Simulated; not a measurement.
# O on a two-dimensional sheet of TaO₂ of the 1T type: a line through an energy map, part 2 of 2

One line of a two-coordinate grid on O on a two-dimensional sheet of TaO₂ of the 1T type (3 atoms of substrate and one adsorbate in a 1 × 1 cell): height of O4 above the plane of O2 is varied, at position of O4 along the long diagonal of the hexagonal surface cell, from above O2 = 4.08 Å.

DFT PBE+D3(BJ), scalar-relativistic, plane waves, PAW. The steps go on from the part before.

### Step 6. Point (4.08 Å, 1.87 Å)

File input.yaml:

```yaml
crystal:
  lattice:
    - [3.0290624782, 0.0, 0.0]
    - [-1.5145312391, 2.6232450558, 0.0]
    - [0.0, 0.0, 19.2535936247]
  atoms:
    - { symbol: Ta, position: [0.0, 0.0, 0.266277398] }
    - { symbol: O, position: [0.3333333333, 0.6666666667, 0.324801372] }
    - { symbol: O, position: [0.6666666667, 0.3333333333, 0.207753424] }
    - { symbol: O, position: [1.1111111111, -0.1111111111, 0.4219260977], spin: 2.0 }
basis:
  ecutwfc: 420
kpoints:
  mp_grid: { grid: [9, 9, 1] }
hamiltonian:
  xc: pbe
  dispersion: d3bj
scf:
  occupations: { method: gaussian, width: 0.1 }
output:
  forces: true
  eigenvalues: true
  populations: true
  write_density: true
  write_potential: true
  elf: true
  volumetric_format: npy
magnetization:
  spin_polarized: true
efield:
  axis: 3
  dipole_correction: true
  ramp_width: 0.04
```

Started as:

```
$ dft run input.yaml --threads 1 --pin off --max-ram 3072MiB --backend cpu --events-out ev --progress --plain --runs-dir out
```

What it wrote (excerpt; [...] marks lines left out):

```text
Warning: RAYON_NUM_THREADS=1 ignored (pool sized by the plan → 1); use --threads N
[...]
Pseudopotentials: kind: paw
Pseudopotential: Ta, paw, valence charge 13, recommended cutoff 420 eV (normal), Ta.paw
Pseudopotential: O, paw, valence charge 6, recommended cutoff 420 eV (normal), O.paw
Functional definition: PBE
[...]
Crystal: 4 atoms, lattice volume = 152.989 Å³
Basis set: ecut = 420 eV, 2957 PW (Γ), exchange–correlation on 48×48×270 points (8 copies of the dense FFT grid, shifted against one another)
Bands: 21, of which v1, the nominal top of the filled ones, is band 16 counted from 1 (15 counted from 0)
Symmetry: 2 space group operations
k-points: 25 of 81 (time reversal used)
[...]
Starting moments: Σ|m| = 2 μB on 1 of 4 sites
[...]
SCF iter   1: F=—  HF=-11634.771304 eV  |F-HF|=—  |Δ(HF+E_count)|=         —  Δρ=4.84e-2 (↑4.38e-2 ↓4.84e-2)  dr2=1.95e1  dr2_m=1.73e-1  M=1.307 μB ∫|m|=1.529 μB  β_m=0.87  ethr=3.10e-3  p=0.000 e·Å  D=2.08e-6 V/Å  ΔV_dip=-0.00 eV  dr2_dipole=1.39e0  V_vac-E_F(+/−)=6.21/6.21 eV  ⟨swp⟩=6.7 [...]
WARN: The output density's exchange-correlation potential varies sharply where the density is thin. Do not read a vacuum level from v_tot or v_xc, or from such a field of the output density. On a cell that repeats whose density bears no net charge and no dipole along the vacuum's axis use [...]
Per-site moments (μB) at R_I (Å): [(-0.061818017572979625, 0.8581663280192516), (0.04365149542871217, 0.8581663280192516), (-0.01274810885070956, 0.8581663280192516), (1.6592111841897226, 0.9090167114904839)]
Free energy (F): -11631.687349 eV
[...]
E sigma→0 (E₀):  -11631.681082 eV
Entropy (-TS):   -0.012534 eV (-3.133 meV/atom)
Fermi energy:    -1.309191 eV
Dipole field:    D = -0.138681 V/Å  (p = -0.117250 e·Å, saw-weighted, corrected)
Work function:   Φ+ = 7.7406 eV   Φ− = 5.0705 eV
Levels:          The Fermi level and band energies are counted from a zero that moves with the ramp; work functions are not
[...]
--- Forces (eV/Å), atoms counted from 1 ---
  atom   1  Ta    -0.18962159     0.10947807     1.26490606
  atom   2  O      0.30469085    -0.17591335    -1.55482220
  atom   3  O      0.09665978    -0.05580655     0.05518735
  atom   4  O     -0.21172946     0.12224206     0.23471032
[...]
--- Band table (eV; the first three rows and the last of 50) ---
[... band rows left out ...]
[...]
--- Löwdin populations: 4 sites ---
  site symbol       q [e]    m [muB]
     0     Ta     11.5884    -0.1435
     1      O      6.5321     0.0395
     2      O      6.6303    -0.0144
     3      O      6.1016     1.8239
  spilling = 0.004760 (of n_electrons = 31.000000)
```

Run time: 14 s. Hardware: 1 thread of Intel Xeon 6975P-C (Granite Rapids), shared host; peak memory 0.52 GiB.

This gives work function 7.74 eV (top face), 5.07 eV (bottom face); dipole along +c -0.117 e·Å per cell.

Per atom:

| atom | moment in the atom's sphere (μB) | Löwdin electrons |
| --- | --- | --- |
| Ta1 | -0.06 | 11.59 |
| O2 | 0.04 | 6.53 |
| O3 | -0.01 | 6.63 |
| O4 | 1.66 | 6.10 |

Axes a, b and c in the maps are those of this run's conventional cell (a, b, c = 5.246, 3.029, 19.254 Å).

Density in a lattice plane of the grid's cell (edges 5.25 and 19.25 Å, at 0.000 of the third edge), which holds Ta and O.

Ten even steps from '0' (0.00 e/Å³) to '9' (7.25 e/Å³):
```
000000
000000
000000
000000
000000
000000
000000
000000
000000
000000
020000
130000
004000
414000
610011
000090
000000
000000
000000
000000
```
Columns run along the first of these edges and rows up along the second, over one cell in 6 and 20 even steps from the bottom left corner. Atoms in the plane (fractional): Ta at (0.00, 0.27), O at (0.33, 0.32), O at (0.67, 0.21), O at (0.11, 0.42).

ELF in the same plane.

Ten even steps from '0' (0.00) to '9' (0.87):
```
000000
000000
000000
000000
000000
000000
000000
000000
000000
020000
893000
980000
039600
838511
442273
000757
000272
000000
000000
000000
```
Columns run along the first of these edges and rows up along the second, over one cell in 6 and 20 even steps from the bottom left corner. Atoms in the plane (fractional): Ta at (0.00, 0.27), O at (0.33, 0.32), O at (0.67, 0.21), O at (0.11, 0.42).

Both are smooth fields of the valence electrons: close to the nuclei they are not physical.

Spin density (up less down) in a lattice plane of the grid's cell (edges 5.25 and 19.25 Å, at 0.000 of the third edge), which holds Ta and O.

Ten even steps from ' ' (-0.03 e/Å³) to '@' (1.16 e/Å³):
```
            
            
            
            
            
            
            
            
            
            
::--        
..@@        
            
            
            
            
            
            
            
            
```
Columns run along the first of these edges and rows up along the second, over one cell in 6 and 20 even steps from the bottom left corner. Atoms in the plane (fractional): Ta at (0.00, 0.27), O at (0.33, 0.32), O at (0.67, 0.21), O at (0.11, 0.42).

The highest ELF values outside the cores: 0.88 beside O, off the lines to its neighbours, 0.6 Å from O.

### Step 7. Point (4.08 Å, 2.37 Å)

input.yaml: that of step 6 with these lines changed.

```diff
@@ -9,3 +9,3 @@
     - { symbol: O, position: [0.6666666667, 0.3333333333, 0.207753424] }
-    - { symbol: O, position: [1.1111111111, -0.1111111111, 0.4219260977], spin: 2.0 }
+    - { symbol: O, position: [1.1111111111, -0.1111111111, 0.4478952757], spin: 2.0 }
 basis:
@@ -23,6 +23,2 @@
   populations: true
-  write_density: true
-  write_potential: true
-  elf: true
-  volumetric_format: npy
 magnetization:
```

Started as:

```
$ dft run input.yaml --threads 1 --pin off --max-ram 3072MiB --backend cpu --events-out ev --progress --plain --runs-dir out
```

What it wrote (excerpt; [...] marks lines left out):

```text
Warning: RAYON_NUM_THREADS=1 ignored (pool sized by the plan → 1); use --threads N
[...]
Pseudopotentials: kind: paw
Pseudopotential: Ta, paw, valence charge 13, recommended cutoff 420 eV (normal), Ta.paw
Pseudopotential: O, paw, valence charge 6, recommended cutoff 420 eV (normal), O.paw
Functional definition: PBE
[...]
Crystal: 4 atoms, lattice volume = 152.989 Å³
Basis set: ecut = 420 eV, 2957 PW (Γ), exchange–correlation on 48×48×270 points (8 copies of the dense FFT grid, shifted against one another)
Bands: 21, of which v1, the nominal top of the filled ones, is band 16 counted from 1 (15 counted from 0)
Symmetry: 2 space group operations
k-points: 25 of 81 (time reversal used)
[...]
Starting moments: Σ|m| = 2 μB on 1 of 4 sites
[...]
Free energy (F): -11631.735129 eV
[...]
E sigma→0 (E₀):  -11631.729470 eV
Entropy (-TS):   -0.011318 eV (-2.830 meV/atom)
Fermi energy:    -1.256632 eV
Dipole field:    D = -0.127441 V/Å  (p = -0.107748 e·Å, saw-weighted, corrected)
Work function:   Φ+ = 7.5617 eV   Φ− = 5.1080 eV
Levels:          The Fermi level and band energies are counted from a zero that moves with the ramp; work functions are not
[...]
--- Forces (eV/Å), atoms counted from 1 ---
  atom   1  Ta    -0.05139499     0.02967291     0.61911808
  atom   2  O      0.02781006    -0.01605614    -0.61553547
  atom   3  O      0.03634435    -0.02098342     0.00773054
  atom   4  O     -0.01276241     0.00736838    -0.01134446
[...]
--- Band table (eV; the first three rows and the last of 50) ---
[... band rows left out ...]
[...]
--- Löwdin populations: 4 sites ---
  site symbol       q [e]    m [muB]
     0     Ta     11.5808    -0.0359
     1      O      6.5755     0.0118
     2      O      6.6294    -0.0053
     3      O      6.0654     1.9153
  spilling = 0.004804 (of n_electrons = 31.000000)
```

Wall time 12 s (1 thread of Intel Xeon 6975P-C (Granite Rapids), shared host); peak memory 0.52 GiB.

From the log: work function 7.56 eV (top face), 5.11 eV (bottom face); dipole along +c -0.108 e·Å per cell.

### Step 8. The run at (4.08 Å, 3.07 Å)

input.yaml: that of step 7 with these lines changed.

```diff
@@ -9,3 +9,3 @@
     - { symbol: O, position: [0.6666666667, 0.3333333333, 0.207753424] }
-    - { symbol: O, position: [1.1111111111, -0.1111111111, 0.4478952757], spin: 2.0 }
+    - { symbol: O, position: [1.1111111111, -0.1111111111, 0.4842521249], spin: 2.0 }
 basis:
```

Started as:

```
$ dft run input.yaml --threads 1 --pin off --max-ram 3072MiB --backend cpu --events-out ev --progress --plain --runs-dir out
```

What it wrote (excerpt; [...] marks lines left out):

```text
Warning: RAYON_NUM_THREADS=1 ignored (pool sized by the plan → 1); use --threads N
[...]
Pseudopotentials: kind: paw
Pseudopotential: Ta, paw, valence charge 13, recommended cutoff 420 eV (normal), Ta.paw
Pseudopotential: O, paw, valence charge 6, recommended cutoff 420 eV (normal), O.paw
Functional definition: PBE
[...]
Crystal: 4 atoms, lattice volume = 152.989 Å³
Basis set: ecut = 420 eV, 2957 PW (Γ), exchange–correlation on 48×48×270 points (8 copies of the dense FFT grid, shifted against one another)
Bands: 21, of which v1, the nominal top of the filled ones, is band 16 counted from 1 (15 counted from 0)
Symmetry: 2 space group operations
k-points: 25 of 81 (time reversal used)
[...]
Starting moments: Σ|m| = 2 μB on 1 of 4 sites
[...]
Free energy (F): -11631.695328 eV
[...]
E sigma→0 (E₀):  -11631.688865 eV
Entropy (-TS):   -0.012926 eV (-3.231 meV/atom)
Fermi energy:    -1.212125 eV
Dipole field:    D = -0.122358 V/Å  (p = -0.103450 e·Å, saw-weighted, corrected)
Work function:   Φ+ = 7.4569 eV   Φ− = 5.1011 eV
Levels:          The Fermi level and band energies are counted from a zero that moves with the ramp; work functions are not
[...]
--- Forces (eV/Å), atoms counted from 1 ---
  atom   1  Ta    -0.00413808     0.00238912     0.39692020
  atom   2  O     -0.00416091     0.00240230    -0.32135142
  atom   3  O      0.00468418    -0.00270441    -0.00700907
  atom   4  O      0.00361486    -0.00208704    -0.06855596
[...]
--- Band table (eV; the first three rows and the last of 50) ---
[... band rows left out ...]
[...]
--- Löwdin populations: 4 sites ---
  site symbol       q [e]    m [muB]
     0     Ta     11.5824    -0.0152
     1      O      6.5951    -0.0002
     2      O      6.6292    -0.0024
     3      O      6.0431     1.9500
  spilling = 0.004845 (of n_electrons = 31.000000)
```

It took 15 s on 1 thread of Intel Xeon 6975P-C (Granite Rapids), shared host; peak memory 0.52 GiB.

This gives work function 7.46 eV (top face), 5.10 eV (bottom face); dipole along +c -0.103 e·Å per cell.

### Step 9. The line in numbers

The summary covers parts 1 to 2.

```
height of O4 above the plane of O2 (Å)  step  energy (eV)  slope (eV per Å)  magnetic moment (μB per cell)  work function of the top face (eV)  dipole moment (e·Å)
                                  0.74     –         0.00             −2.59                           0.00                                6.07               −0.038
                                  1.11     3         0.11              1.90                           0.00                                7.62               −0.109
                                  1.47     5         0.35             −0.38                           1.19                                7.93               −0.131
                                  1.87     6         0.22             −0.23                           1.70                                7.74               −0.117
                                  2.37     7         0.17              0.01                           1.88                                7.56               −0.108
                                  3.07     8         0.21              0.07                           1.93                                7.46               −0.103
```

Energies count from the lowest point of the line. Rows without a step come from runs not printed here or follow by symmetry. Slopes come from the forces (and the stress, where the cell changes), not from differences of energies.

| run | outcome |
| --- | --- |
| step 4, run with ecutwfc 250 eV (against step 3) | +1.36 eV/atom; the largest force goes from 3.24 to 3.16 eV/Å |

In words: The lowest point of the line is at 0.74 Å. The highest point computed, at 1.47 Å, lies 0.35 eV above the lowest. This is one cut through a surface in two coordinates; it holds the lowest point sampled, which need not be a minimum. Between some neighbouring points the energy changes steeply, from close contacts of the rigid frames or a change of state; the map doesn't tell which. The host is rigid and the atom is kept to this plane, so wells and barriers of the map are not those of diffusion. Spin-orbit coupling is left out for Ta.
